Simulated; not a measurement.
# C4H10BClO2: relaxing the atoms and harmonic vibrations, part 2 of 2

Aim: for C4H10BClO2, 3 runs in a chain (relaxing the atoms and harmonic vibrations).

DFT PBE+D3(BJ), Gaussian basis def2-SVP, and further levels as typed in the inputs. Earlier steps stand in the parts before.

**3. Relaxing the atoms: B3LYP+D3(BJ), Gaussian basis def2-TZVP**

It takes the final geometry of step 2.

input.yaml

```yaml
relax:
  f_tol: 0.001
  max_steps: 200
crystal:
  periodic: [false, false, false]
  atoms:
    - { symbol: C, position_ang: [-3.12279315, -0.92403714, -0.21036114] }
    - { symbol: C, position_ang: [-2.43760311, 0.40139527, 0.08439558] }
    - { symbol: O, position_ang: [-1.17814154, 0.49780866, -0.5807799] }
    - { symbol: B, position_ang: [-0.0043017, 0.03702087, -0.08314568] }
    - { symbol: Cl, position_ang: [0.08093859, -0.70216296, 1.56570605] }
    - { symbol: O, position_ang: [1.10375189, 0.14552942, -0.85659444] }
    - { symbol: C, position_ang: [2.41866869, -0.23643883, -0.45270909] }
    - { symbol: C, position_ang: [3.12628271, 0.89349044, 0.27916825] }
    - { symbol: H, position_ang: [-4.13093539, -0.94857026, 0.25079345] }
    - { symbol: H, position_ang: [-3.2355458, -1.0750029, -1.30250789] }
    - { symbol: H, position_ang: [-2.53548701, -1.7683971, 0.20305757] }
    - { symbol: H, position_ang: [-2.30127748, 0.53336215, 1.17988834] }
    - { symbol: H, position_ang: [-3.0493014, 1.24963105, -0.28710854] }
    - { symbol: H, position_ang: [2.96294625, -0.50213112, -1.38268769] }
    - { symbol: H, position_ang: [2.37232736, -1.14482173, 0.18666154] }
    - { symbol: H, position_ang: [4.17065162, 0.60579956, 0.51612421] }
    - { symbol: H, position_ang: [2.60972128, 1.1263722, 1.23191605] }
    - { symbol: H, position_ang: [3.15010018, 1.81115141, -0.34181668] }
basis:
  gaussian: { orbitals: def2-TZVP }
hamiltonian:
  xc: { name: B3LYP }
  dispersion: d3bj
```

Command:

```console
> dft run input.yaml --threads 2 --pin off --max-ram 6144MiB --backend cpu --events-out ev --progress --plain --runs-dir out
```

Standard output, shortened:

```text
Warning: RAYON_NUM_THREADS=2 ignored (pool sized by the plan → 2); use --threads N
[...]
Functional definition: B3LYP
[...]
1894 factors; their error is unknown
[...]
mean field -21612.76050951 eV, -794.2542990691 hartree, gradient 2.8e-5 eV, S^2 0.000000; 0 other end points of the search recorded, 0 dependent functions left out
[...]
reference -21612.76087369 eV, -794.2543124524 hartree; 36, 36 occupied and 278, 278 virtual orbitals, 1894 factors
relax step   1: F+E_penalty+E_count = -21613.44445446 eV  Δ(F+E_penalty+E_count) = +0.000e0 eV  max|allowed force component| = 6.195e-1 eV/Å  Δτ_max = 0.0000 Å  (30 SCF iters, accepted)
[...]
relax step   3: F+E_penalty+E_count = -21613.50611008 eV  Δ(F+E_penalty+E_count) = -6.390e-3 eV  max|allowed force component| = 6.808e-2 eV/Å  Δτ_max = 0.0122 Å  (32 SCF iters, accepted)
[...]
Atom 8 at    -4.135028    -0.936193     0.211091 Å, force     0.000351    -0.000050    -0.000037 eV/Å
Atom 9 at    -3.243205    -1.027190    -1.316693 Å, force     0.000045    -0.000041     0.000251 eV/Å
Atom 10 at    -2.575882    -1.769034     0.147984 Å, force     0.000048     0.000094    -0.000038 eV/Å
Atom 11 at    -2.317015     0.489792     1.181393 Å, force     0.000034     0.000037    -0.000025 eV/Å
Atom 12 at    -3.016371     1.237543    -0.260829 Å, force     0.000158    -0.000080     0.000003 eV/Å
Atom 13 at     2.932966    -0.514714    -1.353670 Å, force    -0.000205     0.000058     0.000138 eV/Å
Atom 14 at     2.389818    -1.116484     0.218306 Å, force     0.000054     0.000059     0.000020 eV/Å
Atom 15 at     4.170740     0.627107     0.480320 Å, force    -0.000081    -0.000051     0.000083 eV/Å
Atom 16 at     2.645060     1.168967     1.192528 Å, force     0.000047    -0.000237    -0.000316 eV/Å
Atom 17 at     3.154541     1.790074    -0.387211 Å, force     0.000089    -0.000275     0.000326 eV/Å
Dipole moment:     0.003599    -0.031138     0.069626 e Å
```

Run time: 3.4 min. Hardware: 2 threads of Arm Neoverse V1, shared host; peak memory 1.2 GiB.

Relaxation path:

| step | E - E(step 1) (eV) | largest force component (eV/Å) |
| --- | --- | --- |
| 1 | 0.0000 | 0.6195 |
| 2 | -0.0553 | 0.1954 |
| 3 | -0.0617 | 0.0681 |
| 4 | -0.0618 | 0.0505 |
| 5 | -0.0620 | 0.0163 |
| 6 | -0.0620 | 0.0082 |
| 7 | -0.0621 | 0.0095 |
| 8 | -0.0621 | 0.0078 |
| 9 | -0.0621 | 0.0027 |
| 10 | -0.0621 | 0.0007 |

Step 1 is the start.

Before: Bond lengths (14 of 17 bonds, heavy atoms first): C1–C2 1.521 Å, C2–O3 1.428 Å, O3–B4 1.356 Å, B4–Cl5 1.809 Å, B4–O6 1.356 Å, O6–C7 1.428 Å, C7–C8 1.521 Å, C1–H9 1.109 Å, C1–H10 1.108 Å, C1–H11 1.109 Å, C2–H12 1.112 Å, C2–H13 1.110 Å, C7–H14 1.110 Å, C7–H15 1.112 Å. Angles (14 of 29 angles, heavy atoms first): C1–C2–O3 111.5°, C2–O3–B4 124.7°, O3–B4–Cl5 120.9°, O3–B4–O6 118.1°, Cl5–B4–O6 120.9°, B4–O6–C7 124.8°, O6–C7–C8 111.5°, C1–C2–H12 110.5°, C1–C2–H13 110.7°, O3–C2–H12 110.1°, O3–C2–H13 106.2°, C2–C1–H9 110.4°, C2–C1–H10 110.8°, C2–C1–H11 110.7°.

After: Bond lengths (14 of 17 bonds, heavy atoms first): C1–C2 1.515 Å, C2–O3 1.430 Å, O3–B4 1.346 Å, B4–Cl5 1.807 Å, B4–O6 1.346 Å, O6–C7 1.430 Å, C7–C8 1.516 Å, C1–H9 1.092 Å, C1–H10 1.091 Å, C1–H11 1.091 Å, C2–H12 1.091 Å, C2–H13 1.090 Å, C7–H14 1.090 Å, C7–H15 1.091 Å. Angles (14 of 29 angles, heavy atoms first): C1–C2–O3 111.1°, C2–O3–B4 125.8°, O3–B4–Cl5 120.9°, O3–B4–O6 118.2°, Cl5–B4–O6 120.9°, B4–O6–C7 125.8°, O6–C7–C8 111.1°, C1–C2–H12 110.9°, C1–C2–H13 110.8°, O3–C2–H12 109.9°, O3–C2–H13 105.7°, C2–C1–H9 110.0°, C2–C1–H10 110.6°, C2–C1–H11 110.8°.

**4. Harmonic vibrations**

It takes the final geometry of step 3.

input.yaml

```yaml
crystal:
  periodic: [false, false, false]
  atoms:
    - { symbol: C, position_ang: [-3.1391265, -0.91764456, -0.23649364] }
    - { symbol: C, position_ang: [-2.44214388, 0.38472422, 0.10230914] }
    - { symbol: O, position_ang: [-1.1702305, 0.47036316, -0.54471733] }
    - { symbol: B, position_ang: [-0.00243657, 0.02134236, -0.04814316] }
    - { symbol: Cl, position_ang: [0.08296329, -0.71586935, 1.59891688] }
    - { symbol: O, position_ang: [1.10003475, 0.13659532, -0.81183358] }
    - { symbol: C, position_ang: [2.42535732, -0.23852363, -0.42902821] }
    - { symbol: C, position_ang: [3.13995987, 0.90914382, 0.25577069] }
    - { symbol: H, position_ang: [-4.13502821, -0.93619332, 0.21109105] }
    - { symbol: H, position_ang: [-3.24320532, -1.02719032, -1.31669303] }
    - { symbol: H, position_ang: [-2.57588191, -1.76903362, 0.14798403] }
    - { symbol: H, position_ang: [-2.31701544, 0.48979194, 1.18139291] }
    - { symbol: H, position_ang: [-3.01637078, 1.23754288, -0.2608288] }
    - { symbol: H, position_ang: [2.93296644, -0.51471412, -1.35366954] }
    - { symbol: H, position_ang: [2.38981778, -1.11648418, 0.21830597] }
    - { symbol: H, position_ang: [4.17074041, 0.62710718, 0.48031975] }
    - { symbol: H, position_ang: [2.64506045, 1.16896749, 1.19252813] }
    - { symbol: H, position_ang: [3.1545408, 1.79007373, -0.38721127] }
basis:
  gaussian: { orbitals: def2-TZVP }
hamiltonian:
  xc: { name: B3LYP }
  dispersion: d3bj
phonons: {}
```

Command:

```console
> dft run input.yaml --threads 2 --pin off --max-ram 6144MiB --backend cpu --events-out ev --progress --plain --runs-dir out
```

Standard output, shortened:

```text
Warning: RAYON_NUM_THREADS=2 ignored (pool sized by the plan → 2); use --threads N
[...]
Functional definition: B3LYP
[...]
1894 factors; their error is unknown
[...]
mean field -21612.82419025 eV, -794.2566392932 hartree, gradient 2.7e-5 eV, S^2 0.000000; 0 other end points of the search recorded, 0 dependent functions left out
[...]
reference -21612.82455070 eV, -794.2566525394 hartree; 36, 36 occupied and 278, 278 virtual orbitals, 1894 factors
[...]
1894 factors; their error is unknown
mean field -21612.82395745 eV, -794.2566307382 hartree, gradient 1.4e-6 eV, S^2 0.000000; 0 other end points of the search recorded, 0 dependent functions left out
[...]
reference -21612.82431793 eV, -794.2566439855 hartree; 36, 36 occupied and 278, 278 virtual orbitals, 1894 factors
[...]
1894 factors; their error is unknown
[...]
1894 factors; their error is unknown
mean field -21612.82399560 eV, -794.2566321400 hartree, gradient 1.4e-6 eV, S^2 0.000000; 0 other end points of the search recorded, 0 dependent functions left out
[...]
reference -21612.82435600 eV, -794.2566453843 hartree; 36, 36 occupied and 278, 278 virtual orbitals, 1894 factors
[...]
1894 factors; their error is unknown
mean field -21612.82415747 eV, -794.2566380885 hartree, gradient 1.4e-6 eV, S^2 0.000000; 0 other end points of the search recorded, 0 dependent functions left out
[...]
reference -21612.82451791 eV, -794.2566513346 hartree; 36, 36 occupied and 278, 278 virtual orbitals, 1894 factors
[...]
1894 factors; their error is unknown
[...]
mean field -21612.82416373 eV, -794.2566383187 hartree, gradient 1.4e-6 eV, S^2 0.000000; 0 other end points of the search recorded, 0 dependent functions left out
[...]
reference -21612.82452418 eV, -794.2566515651 hartree; 36, 36 occupied and 278, 278 virtual orbitals, 1894 factors
[...]
1894 factors; their error is unknown
```

**5. More of the same log: n-vib**

Output, continued, shortened:

```text
mean field -21612.82407956 eV, -794.2566352253 hartree, gradient 1.4e-6 eV, S^2 0.000000; 0 other end points of the search recorded, 0 dependent functions left out
[...]
reference -21612.82444001 eV, -794.2566484720 hartree; 36, 36 occupied and 278, 278 virtual orbitals, 1894 factors
[...]
1894 factors; their error is unknown
mean field -21612.82415630 eV, -794.2566380455 hartree, gradient 1.4e-6 eV, S^2 0.000000; 0 other end points of the search recorded, 0 dependent functions left out
[...]
reference -21612.82451674 eV, -794.2566512915 hartree; 36, 36 occupied and 278, 278 virtual orbitals, 1894 factors
[...]
1894 factors; their error is unknown
mean field -21612.82410158 eV, -794.2566360346 hartree, gradient 1.4e-6 eV, S^2 0.000000; 0 other end points of the search recorded, 0 dependent functions left out
[...]
reference -21612.82443694 eV, -794.2566483590 hartree; 36, 36 occupied and 278, 278 virtual orbitals, 1894 factors
[...]
1894 factors; their error is unknown
mean field -21612.82412676 eV, -794.2566369601 hartree, gradient 1.4e-6 eV, S^2 0.000000; 0 other end points of the search recorded, 0 dependent functions left out
[...]
reference -21612.82448715 eV, -794.2566502042 hartree; 36, 36 occupied and 278, 278 virtual orbitals, 1894 factors
[...]
1894 factors; their error is unknown
mean field -21612.82416996 eV, -794.2566385477 hartree, gradient 1.4e-6 eV, S^2 0.000000; 0 other end points of the search recorded, 0 dependent functions left out
[...]
reference -21612.82453047 eV, -794.2566517961 hartree; 36, 36 occupied and 278, 278 virtual orbitals, 1894 factors
[...]
1894 factors; their error is unknown
[...]
mean field -21612.82414657 eV, -794.2566376880 hartree, gradient 1.4e-6 eV, S^2 0.000000; 0 other end points of the search recorded, 0 dependent functions left out
[...]
```

**6. More of the same log: n-vib**

The log, continued, shortened:

```text
reference -21612.82450707 eV, -794.2566509361 hartree; 36, 36 occupied and 278, 278 virtual orbitals, 1894 factors
[...]
1894 factors; their error is unknown
mean field -21612.82409649 eV, -794.2566358476 hartree, gradient 1.4e-6 eV, S^2 0.000000; 0 other end points of the search recorded, 0 dependent functions left out
[...]
reference -21612.82445689 eV, -794.2566490920 hartree; 36, 36 occupied and 278, 278 virtual orbitals, 1894 factors
[...]
1894 factors; their error is unknown
mean field -21612.82415900 eV, -794.2566381448 hartree, gradient 1.4e-6 eV, S^2 0.000000; 0 other end points of the search recorded, 0 dependent functions left out
[...]
reference -21612.82451943 eV, -794.2566513905 hartree; 36, 36 occupied and 278, 278 virtual orbitals, 1894 factors
[...]
1894 factors; their error is unknown
[...]
Atom 8 at    -4.135028    -0.936193     0.211091 Å, force     0.000350    -0.000049    -0.000036 eV/Å
Atom 9 at    -3.243205    -1.027190    -1.316693 Å, force     0.000044    -0.000041     0.000250 eV/Å
Atom 10 at    -2.575882    -1.769034     0.147984 Å, force     0.000046     0.000092    -0.000042 eV/Å
Atom 11 at    -2.317015     0.489792     1.181393 Å, force     0.000036     0.000038    -0.000022 eV/Å
Atom 12 at    -3.016371     1.237543    -0.260829 Å, force     0.000158    -0.000079     0.000004 eV/Å
Atom 13 at     2.932966    -0.514714    -1.353670 Å, force    -0.000205     0.000057     0.000138 eV/Å
Atom 14 at     2.389818    -1.116484     0.218306 Å, force     0.000057     0.000057     0.000021 eV/Å
Atom 15 at     4.170740     0.627107     0.480320 Å, force    -0.000081    -0.000052     0.000083 eV/Å
Atom 16 at     2.645060     1.168967     1.192528 Å, force     0.000046    -0.000235    -0.000319 eV/Å
Atom 17 at     3.154541     1.790074    -0.387211 Å, force     0.000090    -0.000275     0.000324 eV/Å
Dipole moment:     0.003599    -0.031138     0.069625 e Å
[...]
```

Run time: 26 min. Hardware: 2 threads of Arm Neoverse V1, shared host; peak memory 1.3 GiB.

Harmonic frequencies from the force constants, with rigid motions projected out (i: imaginary):

```csv
mode,cm⁻¹
1,52
2,59
3,72
4,104
5,181
6,209
7,265
8,271
9,351
10,418
11,470
12,478
13,561
14,583
15,815
16,816
17,875
18,913
19,1042
20,1044
21,1117
22,1122
23,1175
24,1193
25,1262
26,1321
27,1340
28,1374
29,1408
30,1413
31,1425
32,1473
33,1487
34,1487
35,1499
36,1500
37,1523
38,1532
39,3038
40,3039
41,3051
42,3052
43,3086
44,3086
45,3104
46,3104
47,3117
48,3117
```

**7. The runs side by side**

What follows sums up all 2 parts.

| step | level | energy above the lowest (eV) | charge | 2S+1 typed | ⟨S²⟩ | dipole (D) | time |
| --- | --- | --- | --- | --- | --- | --- | --- |
| 2 | PBE+D3(BJ), Gaussian basis def2-SVP | n/a | 0 | 1 | 0.00 | 0.48 | 3.2 min |
| 3 | B3LYP+D3(BJ), Gaussian basis def2-TZVP | 0.000 | 0 | 1 | 0.00 | 0.37 | 3.4 min |
| 4 | B3LYP+D3(BJ), Gaussian basis def2-TZVP | 0.000 | 0 | 1 | 0.00 | 0.37 | 26 min |

Energies compare only among runs of one formula, size, charge, level and basis; each such set counts from its lowest member.

| quantity | value |
| --- | --- |
| harmonic frequencies (step 4) | 52 to 3117 cm⁻¹ |
| zero-point energy (step 4) | 4.031 eV |

**Reading.** In step 4 all modes are real: a minimum.
